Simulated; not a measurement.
# LaTl3 (110): surface energy and levels, part 3 of 4

The task, for LaTl3: relax the bulk, then compute energy, relaxation and work function or band edges of the (110) face.

DFT r2SCAN, scalar-relativistic, plane waves, PAW. The steps go on from the part before.

## (8) The slab as cut, atoms at the bulk's places

The cell repeats along c, and a dipole correction in the vacuum removes the field between the copies.

Contents of input.yaml:

```yaml
crystal:
  lattice:
    - [4.860943273, 0.0, 0.0]
    - [0.0, 6.8744119026, 0.0]
    - [0.0, 0.0, 23.5930148782]
  atoms:
    - { symbol: Tl, position: [0.5, 0.25, 0.3178906994] }
    - { symbol: Tl, position: [0.5, 0.75, 0.3178906994] }
    - { symbol: La, position: [0.0, 0.5, 0.3907344196] }
    - { symbol: Tl, position: [0.0, 0.0, 0.3907344196] }
    - { symbol: Tl, position: [0.5, 0.75, 0.4635781399] }
    - { symbol: Tl, position: [0.5, 0.25, 0.4635781399] }
    - { symbol: La, position: [0.0, 0.0, 0.5364218601] }
    - { symbol: Tl, position: [0.0, 0.5, 0.5364218601] }
    - { symbol: Tl, position: [0.5, 0.25, 0.6092655804] }
    - { symbol: Tl, position: [0.5, 0.75, 0.6092655804] }
    - { symbol: La, position: [0.0, 0.5, 0.6821093006] }
    - { symbol: Tl, position: [0.0, 0.0, 0.6821093006] }
basis:
  ecutwfc: 500
kpoints:
  mp_grid: { grid: [7, 5, 1] }
hamiltonian:
  xc: r2scan
scf:
  occupations: { method: gaussian, width: 0.1 }
output:
  forces: true
  stress: true
  eigenvalues: true
efield:
  axis: 3
  dipole_correction: true
  ramp_width: 0.04
```

Run with:

```sh
dft run input.yaml --threads 4 --pin off --max-ram 7168MiB --backend cpu --events-out ev --progress --plain --runs-dir out
```

Standard output:

```text
Warning: RAYON_NUM_THREADS=4 ignored (pool sized by the plan → 4); use --threads N
Engine: dft, aarch64-unknown-linux-gnu
Pseudopotentials: kind: paw
Pseudopotential: Tl, paw, valence charge 13, recommended cutoff 500 eV (meta_gga), Tl.paw
Pseudopotential: La, paw, valence charge 11, recommended cutoff 500 eV (meta_gga), La.paw
Functional definition: r2SCAN
  parameter k0 = 0.174
  parameter k1 = 0.065
  parameter a1 = 4.9479
  exchange = r2scan_x(k0 = k0, k1 = k1, a1 = a1)
  correlation = r2scan_c
Crystal: 12 atoms, lattice volume = 788.387 Å³
Basis set: ecut = 500 eV, 20035 PW (Γ), exchange–correlation on 144×216×720 points (64 copies of the dense FFT grid, shifted against one another)
Bands: 90, of which v1, the nominal top of the filled ones, is band 75 counted from 1 (74 counted from 0)
Symmetry: 4 space group operations
Space group: Pmm2 (ITA 25), of the structure as read, at distance tolerance 9.2e-5 Å
k-points: 12 of 35
Non-local potential: Tl, projectors of the file, l = 0: 2, l = 1: 2, l = 2: 2, l = 3: 1
Non-local potential: La, projectors of the file, l = 0: 3, l = 1: 2, l = 2: 2, l = 3: 3
PAW form: soft (Blöchl's): semilocal exchange-correlation on the pseudo side does not see the compensation charge
PAW frozen core: Tl, regenerated for the run's functional (the file was generated under x = pbe(κ = 0.804, μ = 0.2195149727645171), c = pbe(β = 0.06672455060314922))
PAW frozen core: La, regenerated for the run's functional (the file was generated under x = pbe(κ = 0.804, μ = 0.2195149727645171), c = pbe(β = 0.06672455060314922))
PAW one-centre angular grid: Tl, 590 points (default); XC on 160 Gauss nodes
PAW one-centre angular grid: La, 974 points (default); XC on 160 Gauss nodes
Initial density: superposition of atomic densities (neutral atoms: chi_scale 0, normalization atom), corrected by the library's trained network
Initial wavefunctions: pseudopotential atomic-orbital guess
Functional: x = r2scan, c = r2scan; τ floored in thin density (d = 2e-4 eV/Å³)
SCF iter   1: F=—  HF=-121922.949222 eV  |F-HF|=—  |Δ(HF+E_count)|=         —  Δρ=6.37e-3  dr2=5.55e-1  dr2_τ=9.58e-2  ethr=1.77e-3  p=0.206 e·Å  D=4.73e-2 V/Å  ΔV_dip=-1.12 eV  dr2_dipole=7.77e-3  V_vac-E_F(+/−)=2.67/3.79 eV  ⟨swp⟩=7.1  Hψ=4799  notcnv=0
efield: sawtooth ramp at fractional position 0.9800 (placed from the atoms, in the widest stretch of the axis that holds none; the zero of the levels goes with the place), width 0.0400; the density the first Hamiltonian is built on has a dipole p = 0.206 e·Å; the dipole correction subtracts the counter field D = 4.73e-2 V/Å, which shifts the + side's vacuum level by -1.12 eV against the − side's; the planar-averaged density in the ramp window peaks in size at 2.1e-5 e/Å³
preconditioner: auto → LDOS  [metal: Δε(μ)=0.017 eV  Ē_g=11.998 eV  σ=0.100 eV  W_gap=0.10  n_scr=124 (ndim 8)  ℏωp=15.9 eV  f_vac=0.491  D(μ)=9.46/eV (n_scr^D=38)  β→1.0]
SCF iter   2: F=—  HF=-121923.066993 eV  |F-HF|=—  |Δ(HF+E_count)|=   1.18e-1  Δρ=4.34e-3  dr2=1.52e-1  dr2_τ=2.23e-2  ethr=3.70e-4  p=0.211 e·Å  D=4.85e-2 V/Å  ΔV_dip=-1.14 eV  dr2_dipole=1.24e-2  V_vac-E_F(+/−)=2.64/3.79 eV  ⟨swp⟩=4.4  Hψ=2428  notcnv=0  defer=72
SCF iter   3: F=—  HF=-121923.031465 eV  |F-HF|=—  |Δ(HF+E_count)|=   3.55e-2  Δρ=9.19e-4  dr2=2.70e-2  dr2_τ=5.65e-4  ethr=1.01e-4  p=0.207 e·Å  D=4.74e-2 V/Å  ΔV_dip=-1.12 eV  dr2_dipole=1.94e-3  V_vac-E_F(+/−)=2.67/3.79 eV  ⟨swp⟩=3.7  Hψ=1945  notcnv=0  defer=72
SCF iter   4: F=—  HF=-121923.031262 eV  |F-HF|=—  |Δ(HF+E_count)|=   2.03e-4  Δρ=3.34e-4  dr2=2.33e-3  dr2_τ=7.81e-5  ethr=1.80e-5  p=0.196 e·Å  D=4.51e-2 V/Å  ΔV_dip=-1.06 eV  dr2_dipole=2.73e-4  V_vac-E_F(+/−)=2.71/3.78 eV  ⟨swp⟩=3.2  Hψ=2216  notcnv=0  defer=73
SCF iter   5: F=—  HF=-121923.031190 eV  |F-HF|=—  |Δ(HF+E_count)|=   7.26e-5  Δρ=1.09e-4  dr2=1.86e-4  dr2_τ=1.28e-5  ethr=1.55e-6  p=0.193 e·Å  D=4.43e-2 V/Å  ΔV_dip=-1.05 eV  dr2_dipole=6.68e-7  V_vac-E_F(+/−)=2.73/3.78 eV  ⟨swp⟩=2.0  Hψ=1939  notcnv=0  defer=73
SCF iter   6: F=—  HF=-121923.031218 eV  |F-HF|=—  |Δ(HF+E_count)|=   2.81e-5  Δρ=4.14e-5  dr2=2.04e-5  dr2_τ=1.20e-6  ethr=1.24e-7  p=0.192 e·Å  D=4.42e-2 V/Å  ΔV_dip=-1.04 eV  dr2_dipole=1.26e-7  V_vac-E_F(+/−)=2.73/3.78 eV  ⟨swp⟩=2.0  Hψ=1938  notcnv=0  defer=73
SCF iter   7: F=—  HF=-121923.031012 eV  |F-HF|=—  |Δ(HF+E_count)|=   2.06e-4  Δρ=1.55e-5  dr2=4.88e-6  dr2_τ=1.64e-7  ethr=1.36e-8  p=0.192 e·Å  D=4.40e-2 V/Å  ΔV_dip=-1.04 eV  dr2_dipole=1.18e-7  V_vac-E_F(+/−)=2.74/3.77 eV  ⟨swp⟩=2.0  Hψ=1916  notcnv=0  defer=73
SCF iter   8: F=—  HF=-121923.031013 eV  |F-HF|=—  |Δ(HF+E_count)|=   1.44e-6  Δρ=5.59e-6  dr2=6.47e-7  dr2_τ=3.36e-8  ethr=3.25e-9  p=0.191 e·Å  D=4.40e-2 V/Å  ΔV_dip=-1.04 eV  dr2_dipole=1.99e-7  V_vac-E_F(+/−)=2.74/3.77 eV  ⟨swp⟩=2.0  Hψ=1902  notcnv=0  defer=73
SCF iter   9: F=—  HF=-121923.031013 eV  |F-HF|=—  |Δ(HF+E_count)|=   1.57e-7  Δρ=2.34e-6  dr2=1.22e-7  dr2_τ=3.50e-9  ethr=6.67e-11  p=0.191 e·Å  D=4.39e-2 V/Å  ΔV_dip=-1.04 eV  dr2_dipole=1.50e-9  V_vac-E_F(+/−)=2.74/3.77 eV  ⟨swp⟩=17.8  Hψ=6462  notcnv=0
SCF iter  10: F=-121923.031013 eV  HF=-121923.031013 eV  |F-HF|=2.72e-9  |Δ(HF+E_count)|=   5.59e-8  Δρ=1.06e-6  dr2=1.55e-8  dr2_τ=9.26e-10  ethr=6.67e-11  p=0.191 e·Å  D=4.39e-2 V/Å  ΔV_dip=-1.04 eV  dr2_dipole=5.00e-11  V_vac-E_F(+/−)=2.74/3.77 eV  ⟨swp⟩=6.0  Hψ=4381  notcnv=0
SCF 1 converged in 10 iterations: F = -121923.031013 eV  dr2 = 1.55e-8
SCF converged after 10 iterations
Free energy (F): -121923.031013 eV
Harris-Foulkes:  -121923.031013 eV  (|F-HF|=2.72e-9)
Internal energy: -121922.985411 eV  (E = F + TS)
E sigma→0 (E₀):  -121923.008212 eV
Entropy (-TS):   -0.045602 eV (-3.800 meV/atom)
Fermi energy:    3.215161 eV
Dipole field:    D = 0.043901 V/Å  (p = 0.191272 e·Å, saw-weighted, corrected)
Work function:   Φ+ = 2.7377 eV   Φ− = 3.7735 eV
Levels:          The Fermi level and band energies are counted from a zero that moves with the ramp; work functions are not
--- Per-component energies (eV) ---
  E_band       = -1244.333672
  E_kinetic    = 3587.307461
  E_local      = -85495.833879  (includes V_loc(G=0)·N_el)
  E_nonlocal   = 3132.569744
  E_hartree    = 41001.086236
  E_xc         = -2355.262333
  E_vxc        = -1884.125989  (∫ρ·V_xc dr)
  E_paw        = -108049.183329  (= ΣΔE_a)
  E_vpaw       = -2721.546187  (= ΣTr[D̂ρ^β])
  E_aug_tail   = 0.000153  (compensation charges beyond the density's cutoff)
  E_vtau       = 134.890135  (kinetic-family band-sum trace: ∫τ·v_τ [+ j·A + Jᵃ·Aᵃ] dr)
  E_efield     = 0.004198  (sawtooth field / dipole correction)
  E_vefield    = 0.234741  (∫n·V_field dr)
  E_ewald      = 26246.762951
  E_core_change = 9.563386  (= ΣΔE_core)
  E_smearing   = -0.045602  (= −TS)
  E_closure    = 0.000000  (closes the sum)
  Σ components = -121923.031013   (vs F -121923.031013, Δ=0.00e0)
--- Forces (eV/Å), atoms counted from 1 ---
  atom   1  Tl     0.00000000    -0.39789858     0.16125899
  atom   2  Tl     0.00000000     0.39789858     0.16125899
  atom   3  La     0.00000000     0.00000000     0.30418963
  atom   4  Tl     0.00000000    -0.00000000    -0.51577743
  atom   5  Tl     0.00000000     0.05346723    -0.00892542
  atom   6  Tl     0.00000000    -0.05346723    -0.00892542
  atom   7  La     0.00000000    -0.00000000    -0.24058508
  atom   8  Tl     0.00000000    -0.00000000    -0.03025738
  atom   9  Tl     0.00000000     0.06873048     0.42566487
  atom  10  Tl     0.00000000    -0.06873048     0.42566487
  atom  11  La     0.00000000    -0.00000000    -0.79664345
  atom  12  Tl     0.00000000     0.00000000     0.12302179
  max |Σ_I F_I| component: 5.50e-5 eV/Å
--- Stress (GPa, compression-positive) ---
       -0.926014      -0.000000       0.000000
       -0.000000      -0.791746      -0.000000
        0.000000      -0.000000      -0.357063
  P = ⅓ Tr σ = -0.6916 GPa (-6.916 kbar)
--- Band table (eV; the first three rows and the last of 12) ---
  k-point 0: bands = ["-31.6851", "-31.0960", "-30.9151", "-15.0637", "-14.8799", "-14.8715", "-14.4700", "-14.4075", "-14.3995", "-14.2957", "-14.2532", "-14.2019", "-9.1305", "-9.0507", "-9.0400", "-9.0332", "-8.9795", "-8.9577", "-8.9333", "-8.9059", "-8.9004", "-8.8730", "-8.8681", "-8.8454", "-8.8424", "-8.8335", "-8.7718", "-8.7688", "-8.7299", "-8.7286", "-8.7199", "-8.6971", "-8.6829", "-8.6314", "-8.6313", "-8.6219", "-8.6136", "-8.6063", "-8.5977", "-8.5779", "-8.5678", "-8.5489", "-8.5443", "-8.5370", "-8.5286", "-8.5018", "-8.4833", "-8.4500", "-8.4261", "-8.4208", "-8.4178", "-8.3240", "-8.3165", "-8.2837", "-8.2381", "-8.2198", "-8.2068", "-6.1036", "-5.2288", "-4.0657", "-3.0121", "-2.7566", "-2.1615", "-1.9896", "-1.3838", "-1.2643", "0.7770", "1.9138", "2.2151", "2.3278", "2.6350", "2.7111", "2.8871", "3.2671", "3.3616", "3.4149", "3.9232", "3.9975", "4.0139", "4.1996", "4.3506", "4.4222", "4.4353", "4.4491", "4.5263", "4.5370", "4.5849", "4.6272", "4.6536", "4.7128"]
  k-point 1: bands = ["-31.6850", "-31.0960", "-30.9151", "-15.0640", "-14.8801", "-14.8801", "-14.4704", "-14.4184", "-14.3997", "-14.2941", "-14.2630", "-14.2023", "-9.0811", "-9.0374", "-9.0292", "-9.0112", "-8.9565", "-8.9373", "-8.9174", "-8.9092", "-8.8989", "-8.8709", "-8.8389", "-8.8232", "-8.8214", "-8.8150", "-8.7793", "-8.7774", "-8.7538", "-8.7360", "-8.7207", "-8.6872", "-8.6737", "-8.6416", "-8.6354", "-8.6304", "-8.6227", "-8.6120", "-8.5883", "-8.5868", "-8.5664", "-8.5658", "-8.5451", "-8.5436", "-8.5129", "-8.4990", "-8.4967", "-8.4510", "-8.4338", "-8.4100", "-8.4041", "-8.3633", "-8.3319", "-8.2964", "-8.2707", "-8.2263", "-8.2155", "-5.9419", "-5.0908", "-4.1254", "-3.4498", "-2.9381", "-2.3253", "-1.9423", "-1.3649", "-1.0617", "1.1962", "2.1368", "2.2780", "2.4773", "2.5246", "2.5690", "2.9948", "3.0097", "3.2671", "3.6520", "3.7253", "3.7374", "4.1100", "4.1900", "4.2162", "4.3637", "4.3834", "4.4482", "4.4550", "4.4943", "4.5009", "4.5740", "4.6532", "4.6841"]
  k-point 2: bands = ["-31.6849", "-31.0958", "-30.9150", "-15.0645", "-14.8937", "-14.8804", "-14.4715", "-14.4351", "-14.3999", "-14.2926", "-14.2783", "-14.2031", "-9.0217", "-8.9946", "-8.9780", "-8.9530", "-8.9320", "-8.9255", "-8.9091", "-8.9013", "-8.8696", "-8.8385", "-8.8290", "-8.8158", "-8.8095", "-8.7813", "-8.7739", "-8.7669", "-8.7552", "-8.7441", "-8.7342", "-8.7153", "-8.6816", "-8.6523", "-8.6472", "-8.6389", "-8.6368", "-8.6141", "-8.5983", "-8.5774", "-8.5765", "-8.5557", "-8.5365", "-8.5217", "-8.5149", "-8.4965", "-8.4934", "-8.4732", "-8.4536", "-8.4163", "-8.4032", "-8.3956", "-8.3805", "-8.3452", "-8.3230", "-8.2381", "-8.2062", "-5.4811", "-4.8951", "-4.5317", "-3.7925", "-3.2525", "-2.6313", "-1.8847", "-1.1843", "-0.8656", "2.0010", "2.1766", "2.2126", "2.2606", "2.3437", "2.5916", "2.6979", "2.8630", "2.9052", "3.5710", "3.7956", "3.8037", "4.1692", "4.2796", "4.3410", "4.3961", "4.4108", "4.4658", "4.4768", "4.4894", "4.5467", "4.5629", "4.5985", "4.7521"]
  k-point 11: bands = ["-31.6825", "-31.0930", "-30.9122", "-15.0565", "-14.9483", "-14.8850", "-14.4875", "-14.4575", "-14.4191", "-14.2887", "-14.2864", "-14.2705", "-8.9742", "-8.9353", "-8.9179", "-8.8998", "-8.8959", "-8.8898", "-8.8753", "-8.8505", "-8.8413", "-8.8174", "-8.8003", "-8.7926", "-8.7857", "-8.7839", "-8.7680", "-8.7425", "-8.7254", "-8.7236", "-8.7064", "-8.6873", "-8.6716", "-8.6590", "-8.6453", "-8.6390", "-8.6344", "-8.6167", "-8.6048", "-8.5857", "-8.5765", "-8.5660", "-8.5590", "-8.5440", "-8.5222", "-8.5177", "-8.5119", "-8.5046", "-8.4971", "-8.4781", "-8.4529", "-8.4402", "-8.4118", "-8.3798", "-8.3668", "-8.3233", "-8.3018", "-4.3877", "-4.0164", "-3.5153", "-3.1542", "-3.1058", "-2.8363", "-2.7033", "-2.6428", "-2.1661", "0.8492", "0.9794", "1.7026", "1.9210", "2.2854", "2.4503", "2.8647", "2.9477", "2.9945", "3.2342", "3.6214", "3.8106", "4.1780", "4.2379", "4.3412", "4.4004", "4.4504", "4.4773", "4.4932", "4.5862", "4.6133", "4.6713", "4.7878", "4.8658"]
```

It took 61 s on 4 threads of Arm Neoverse V2, shared host; peak memory 3.3 GiB.

This gives work function 2.74 eV (top face), 3.77 eV (bottom face); dipole along +c 0.191 e·Å per cell.

[end of part 3 of 4]
